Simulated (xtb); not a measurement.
**One shape, several levels: CH5SiTe (SMILES C[SiH2][Te])**

Aim: a comparison of 3 runs (GFN2-xTB, GFN0-xTB, GFN1-xTB) of CH5SiTe. 

The results are computed with xtb 6.7.1.

4 further runs of the same task are left out: 1 that didn't finish, 3 set aside as unsound or not needed.

## (1) The system as given

The species is CH5SiTe (8 atoms), meant as a doublet with charge 0. As SMILES, `C[SiH2][Te]`. The shape is that of a PBE0-D4/def2-TZVP optimisation.

Bond lengths: C1–Si2 1.867 Å, Si2–Te3 2.491 Å, C1–H4 1.094 Å, C1–H5 1.092 Å, C1–H6 1.092 Å, Si2–H7 1.488 Å, Si2–H8 1.489 Å. Some angles: C1–Si2–Te3 113.6°, C1–Si2–H7 110.6°, C1–Si2–H8 110.9°, Te3–Si2–H7 107.4°, Te3–Si2–H8 105.3°, Si2–C1–H4 110.3°, Si2–C1–H5 110.6°, Si2–C1–H6 110.6°, H7–Si2–H8 108.7°, H4–C1–H5 108.4°.

## (2) Energy and forces at GFN2-xTB (run 1)

The input, xtb.inp:

```
$chrg 0
$spin 1
$end
```

The input, input.xyz:

```xyz
8

C     -0.67610     0.77440    -0.16620
Si     0.49880    -0.67360    -0.06990
Te     1.75700    -0.79850     2.07680
H     -1.20450     0.77110    -1.12380
H     -0.13310     1.71720    -0.07460
H     -1.41230     0.72600     0.63830
H      1.50040    -0.61050    -1.16820
H     -0.23830    -1.96330    -0.16810
```

Command:

```
$ xtb input.xyz --json --grad --input xtb.inp --gfn 2 | tee run.log
```

The log of the run:

```text
* xtb version 6.7.1
[...]
          :  # basis functions                  29          :
[...]
          :  # electrons                        19          :
[...]
          :  Hamiltonian                  GFN2-xTB          :
[...]
          :  net charge                          0          :
          :  unpaired electrons                  1          :
[...]
   *** convergence criteria satisfied after 17 iterations ***
[...]
         ::                     SUMMARY                     ::
         :::::::::::::::::::::::::::::::::::::::::::::::::::::
         :: total energy              -9.477161272050 Eh    ::
         :: gradient norm              0.028463737904 Eh/a0 ::
         :: HOMO-LUMO gap              4.543697338665 eV    ::
         ::.................................................::
         :: SCC energy                -9.563100157818 Eh    ::
         :: -> isotropic ES            0.011499787071 Eh    ::
         :: -> anisotropic ES         -0.000039122288 Eh    ::
         :: -> anisotropic XC          0.003268833724 Eh    ::
         :: -> dispersion             -0.005096190193 Eh    ::
         :: repulsion energy           0.085938885768 Eh    ::
         :: add. restraining           0.000000000000 Eh    ::
         :: total charge              -0.000000000000 e     ::
         :::::::::::::::::::::::::::::::::::::::::::::::::::::
[...]
        10        1.4544           -0.3437516              -9.3540 (HOMO)
        11                         -0.1767738              -4.8103 (LUMO)
[...]
     #   Z          covCN         q      C6AA      α(0)
     1   6          3.652    -0.186    24.505     7.109
     2  14          3.623     0.417    99.863    19.176
     3  52          0.923    -0.045   432.146    38.743
     4   1          0.924     0.013     2.839     2.635
     5   1          0.924     0.019     2.750     2.593
     6   1          0.924     0.019     2.754     2.595
     7   1          0.911    -0.118     6.244     3.909
     8   1          0.910    -0.120     6.304     3.928
[...]
     #   Z sym  total        # sym  WBO       # sym  WBO       # sym  WBO
 ---------------------------------------------------------------------------
     1   6      3.970 --     4      0.995     6      0.993     5      0.993
                             2      0.902
     2  14      3.728 --     3      1.040     1      0.902     8      0.888
                             7      0.886
     3  52      1.119 --     2      1.040
     4   1      0.999 --     1      0.995
     5   1      1.000 --     1      0.993
     6   1      1.000 --     1      0.993
     7   1      0.979 --     2      0.886
     8   1      0.979 --     2      0.888
 ---------------------------------------------------------------------------
[...]
molecular dipole:
                 x           y           z       tot (Debye)
 q only:        0.117      -0.050       0.119
   full:       -0.472       0.242      -0.558       1.956
molecular quadrupole (traceless):
[...]
          | TOTAL ENERGY               -9.477161272050 Eh   |
          | GRADIENT NORM               0.028463737904 Eh/α |
          | HOMO-LUMO GAP               4.543697338665 eV   |
           -------------------------------------------------
[...]
```

Standard error:

```text
normal termination of xtb
```

Wall time 0.03 s (1 thread of Arm Neoverse N1, shared host).

## (3) Energy and gradient at GFN0-xTB (run 2)

The input, geom.xyz:

```xyz
8

C     -0.67610000     0.77440000    -0.16620000
Si     0.49880000    -0.67360000    -0.06990000
Te     1.75700000    -0.79850000     2.07680000
H     -1.20450000     0.77110000    -1.12380000
H     -0.13310000     1.71720000    -0.07460000
H     -1.41230000     0.72600000     0.63830000
H      1.50040000    -0.61050000    -1.16820000
H     -0.23830000    -1.96330000    -0.16810000
```

Command:

```
$ xtb geom.xyz --gfn 0 --uhf 1 --grad > out.txt
```

The log of the run:

```text
* xtb version 6.7.1
[...]
          :  # basis functions                  34          :
[...]
          :  # electrons                        19          :
[...]
 Zeroth order Hamiltonian       ...        0 min,  0.000 sec ( 12.361%)
[...]
         ::                     SUMMARY                     ::
         :::::::::::::::::::::::::::::::::::::::::::::::::::::
         :: total energy              -9.862257688263 Eh    ::
         :: gradient norm              0.029226251825 Eh/a0 ::
         :: HOMO-LUMO gap              4.374773038933 eV    ::
         ::.................................................::
         :: H0 energy                 -9.905384979173 Eh    ::
         :: repulsion energy           0.103595941259 Eh    ::
         :: electrostat energy        -0.058694651145 Eh    ::
         :: -> Gsolv                   0.000000000000 Eh    ::
         ::    -> Gsasa                0.000000000000 Eh    ::
         ::    -> Gshift               0.000000000000 Eh    ::
         :: dispersion energy         -0.001773999204 Eh    ::
         :: short-range corr.          0.000000000000 Eh    ::
         :: add. restraining           0.000000000000 Eh    ::
         :: total charge               0.000000000000 e     ::
         :::::::::::::::::::::::::::::::::::::::::::::::::::::
[...]
        10        1.3768           -0.4144624             -11.2781 (HOMO)
        11                         -0.2536924              -6.9033 (LUMO)
[...]
     #   Z          covCN         q      C6AA      α(0)
     1   6          3.652    -0.697    43.654     9.593
     2  14          3.623     0.542   136.456    21.633
     3  52          0.923    -0.283   460.198    39.879
     4   1          0.924     0.190     1.151     1.678
     5   1          0.924     0.201     1.096     1.637
     6   1          0.924     0.201     1.094     1.635
     7   1          0.911    -0.077     4.822     3.435
     8   1          0.910    -0.076     4.791     3.424
[...]
     #   Z sym  total        # sym  WBO       # sym  WBO       # sym  WBO
 ---------------------------------------------------------------------------
     1   6      3.897 --     2      0.986     6      0.949     4      0.949
                             5      0.949
     2  14      3.860 --     3      1.045     1      0.986     7      0.862
                             8      0.860
     3  52      1.158 --     2      1.045
     4   1      0.981 --     1      0.949
     5   1      0.982 --     1      0.949
     6   1      0.982 --     1      0.949
     7   1      0.915 --     2      0.862
     8   1      0.915 --     2      0.860
 ---------------------------------------------------------------------------
[...]
          | TOTAL ENERGY               -9.862257688263 Eh   |
          | GRADIENT NORM               0.029226251825 Eh/α |
          | HOMO-LUMO GAP               4.374773038933 eV   |
           -------------------------------------------------
[...]
```

Standard error:

```text
normal termination of xtb
```

Run time: 0.026 s. Hardware: 1 thread of Arm Neoverse N1, shared host.

## (4) Energy and forces at GFN1-xTB (run 3)

xtb.inp is that of step 2.

The input, coord:

```
$coord
     -1.277643832859      1.463403910910     -0.314072481913  c
      0.942595390963     -1.272919517548     -0.132091856111  si
      3.320248800967     -1.508946310514      3.924583215623  te
     -2.276175117112      1.457167814699     -2.123674218854  h
     -0.251522547188      3.245037701207     -0.140973568897  h
     -2.668860205809      1.371941166478      1.206212185349  h
      2.835345077389     -1.153677799084     -2.207578058788  h
     -0.450321735498     -3.710099300478     -0.317662961550  h
$end
```

Command:

```
$ xtb coord --grad --gfn 1 --json --input xtb.inp --parallel 1 > xtb.out 2> xtb.err
```

The log of the run:

```text
* xtb version 6.7.1
[...]
          :  # basis functions                  34          :
[...]
          :  # electrons                        19          :
[...]
          :  Hamiltonian                  GFN1-xTB          :
[...]
          :  net charge                          0          :
          :  unpaired electrons                  1          :
[...]
   *** convergence criteria satisfied after 9 iterations ***
[...]
         ::                     SUMMARY                     ::
         :::::::::::::::::::::::::::::::::::::::::::::::::::::
         :: total energy             -10.428374958569 Eh    ::
         :: gradient norm              0.043036300420 Eh/a0 ::
         :: HOMO-LUMO gap              5.321059593160 eV    ::
         ::.................................................::
         :: SCC energy               -10.512913165843 Eh    ::
         :: -> electrostatic           0.002032302865 Eh    ::
         :: repulsion energy           0.087240496693 Eh    ::
         :: dispersion energy         -0.002702289419 Eh    ::
         :: halogen bond corr.         0.000000000000 Eh    ::
         :: add. restraining           0.000000000000 Eh    ::
         :: total charge              -0.000000000000 e     ::
         :::::::::::::::::::::::::::::::::::::::::::::::::::::
[...]
        10        1.4359           -0.3791945             -10.3184 (HOMO)
        11                         -0.1836491              -4.9973 (LUMO)
[...]
     #   Z sym  total        # sym  WBO       # sym  WBO       # sym  WBO
 ---------------------------------------------------------------------------
     1   6      3.942 --     2      1.066     6      0.937     4      0.937
                             5      0.937
     2  14      4.397 --     3      1.318     1      1.066     7      0.925
                             8      0.925
     3  52      1.398 --     2      1.318
     4   1      0.997 --     1      0.937
     5   1      1.000 --     1      0.937
     6   1      1.000 --     1      0.937
     7   1      0.986 --     2      0.925
     8   1      0.985 --     2      0.925
 ---------------------------------------------------------------------------
[...]
          | TOTAL ENERGY              -10.428374958569 Eh   |
          | GRADIENT NORM               0.043036300420 Eh/α |
          | HOMO-LUMO GAP               5.321059593160 eV   |
           -------------------------------------------------
[...]
```

Standard error:

```text
normal termination of xtb
```

Wall time 0.03 s (1 thread of Arm Neoverse N1, shared host).

## (5) Overview of the runs

```csv
run,level,energy (Eh),dipole moment (D),HOMO energy (eV),LUMO energy (eV),wall time
1,GFN2-xTB,-9.477161,1.96,-9.35,-4.81,0.03 s
2,GFN0-xTB,-9.862258,2.96,-11.28,-6.90,0.026 s
3,GFN1-xTB,-10.428375,1.42,-10.32,-5.00,0.03 s
```

## (6) Results

| quantity | value |
| --- | --- |
| run 3: total energy | -10.42837 Eh |
| run 3: dipole moment | 1.42 D |
| run 3: HOMO energy (partly filled) | -10.32 eV |
| run 3: LUMO energy | -5.00 eV |
| run 3: dispersion energy | -7.09 kJ/mol |
| run 3: largest force on an atom | 1.847 eV/Å |

**Reading.** The dipole moment (its size) runs from 1.42 D (GFN1-xTB) to 2.96 D (GFN0-xTB). Force-field and semi-empirical energies have zeros of their own, so their totals don't compare. All runs together took 0.086 s, the longest 0.03 s.
